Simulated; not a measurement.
# Ge2W: one candidate structure

Where does Ge2W go from the start given, tetragonal zirconia type (P4_2/nmc, No. 137)?

Program: an electronic-structure code. Level of theory: DFT PBE, scalar-relativistic, plane waves, PAW. These are calculated values, not measurements.

**1. The system as given**

It takes space group P4_2/nmc (No. 137, tetragonal). Conventional cell: a = 4.080 Å, b = 4.080 Å, c = 5.873 Å, α = 90.00°, β = 90.00°, γ = 90.00°. Around Ge (site symmetry 2mm) lie 4 W at 2.36 to 2.68 Å. Around W (site symmetry -4m2) lie 8 Ge at 2.36 to 2.68 Å.

Structure file:

```cif
data_structure
_symmetry_space_group_name_H-M 'P 1'
_symmetry_Int_Tables_number 1
_cell_length_a 4.0799
_cell_length_b 4.0799
_cell_length_c 5.8734
_cell_angle_alpha 90.000
_cell_angle_beta 90.000
_cell_angle_gamma 90.000
_cell_volume 97.76
loop_
_atom_site_label
_atom_site_type_symbol
_atom_site_fract_x
_atom_site_fract_y
_atom_site_fract_z
_atom_site_occupancy
Ge1 Ge 0.00000 0.50000 0.20300 1
Ge2 Ge 0.00000 0.50000 0.70300 1
Ge3 Ge 0.50000 0.00000 0.29700 1
Ge4 Ge 0.50000 0.00000 0.79700 1
W1 W 0.00000 0.00000 0.00000 1
W2 W 0.50000 0.50000 0.50000 1
```

**2. A first look at the start**

input.yaml

```yaml
crystal:
  lattice:
    - [4.0798601667, 0.0, 0.0]
    - [0.0, 4.0798601667, 0.0]
    - [0.0, 0.0, 5.8734284595]
  atoms:
    - { symbol: Ge, position: [0.0, 0.5, 0.203] }
    - { symbol: Ge, position: [0.0, 0.5, 0.703] }
    - { symbol: Ge, position: [0.5, 0.0, 0.297] }
    - { symbol: Ge, position: [0.5, 0.0, 0.797] }
    - { symbol: W, position: [0.0, 0.0, 0.0] }
    - { symbol: W, position: [0.5, 0.5, 0.5] }
basis:
  ecutwfc: 420
kpoints:
  mp_grid: { grid: [4, 4, 4] }
hamiltonian:
  xc: pbe
scf:
  occupations: { method: gaussian, width: 0.1 }
  lower_state_search: "off"
output:
  forces: true
  stress: true
  eigenvalues: true
```

Command:

```
dft run input.yaml --threads 1 --pin off --max-ram 2560MiB --backend cpu --events-out ev --progress --plain --runs-dir out
```

What it wrote, cut to the lines that bear on the results:

```text
Warning: RAYON_NUM_THREADS=1 ignored (pool sized by the plan → 1); use --threads N
[...]
Pseudopotentials: kind: paw
Pseudopotential: Ge, paw, valence charge 14, recommended cutoff 420 eV (normal), Ge.paw
Pseudopotential: W, paw, valence charge 14, recommended cutoff 420 eV (normal), W.paw
Functional definition: PBE
[...]
Crystal: 6 atoms, lattice volume = 97.765 Å³
Basis set: ecut = 420 eV, 1907 PW (Γ), exchange–correlation on 60×60×80 points (8 copies of the dense FFT grid, shifted against one another)
Bands: 51, of which v1, the nominal top of the filled ones, is band 42 counted from 1 (41 counted from 0)
Symmetry: 16 space group operations
Space group: P42/nmc (ITA 137), of the structure as read, at distance tolerance 4.6e-5 Å
[...]
SCF converged after 6 iterations
Free energy (F): -37943.308064 eV
[...]
E sigma→0 (E₀):  -37943.298790 eV
Entropy (-TS):   -0.018548 eV (-3.091 meV/atom)
Fermi energy:    15.894189 eV
[...]
--- Forces (eV/Å), atoms counted from 1 ---
  atom   1  Ge     0.00000000     0.00000000     1.59466293
  atom   2  Ge     0.00000000     0.00000000     1.59466293
  atom   3  Ge     0.00000000     0.00000000    -1.59466293
  atom   4  Ge     0.00000000     0.00000000    -1.59466293
  atom   5  W      0.00000000     0.00000000     0.00000000
  atom   6  W      0.00000000     0.00000000    -0.00000000
[...]
--- Stress (GPa, compression-positive) ---
       35.977753       0.000000       0.000000
        0.000000      35.977753       0.000000
        0.000000       0.000000      28.836306
  P = ⅓ Tr σ = 33.5973 GPa (335.973 kbar)
--- Band table (eV; the first three rows and the last of 18) ---
[...]
```

It took 2.7 s on 1 thread of Intel Xeon 6975P-C (Granite Rapids), shared host; peak memory 0.43 GiB.

The probe gives pressure 33.6 GPa, largest force 1.59 eV/Å, gap on this mesh none (metal). With stress or forces this large, a rough relaxation on a coarse mesh goes ahead of the careful one.

(Part 1 of 4 ends here.)
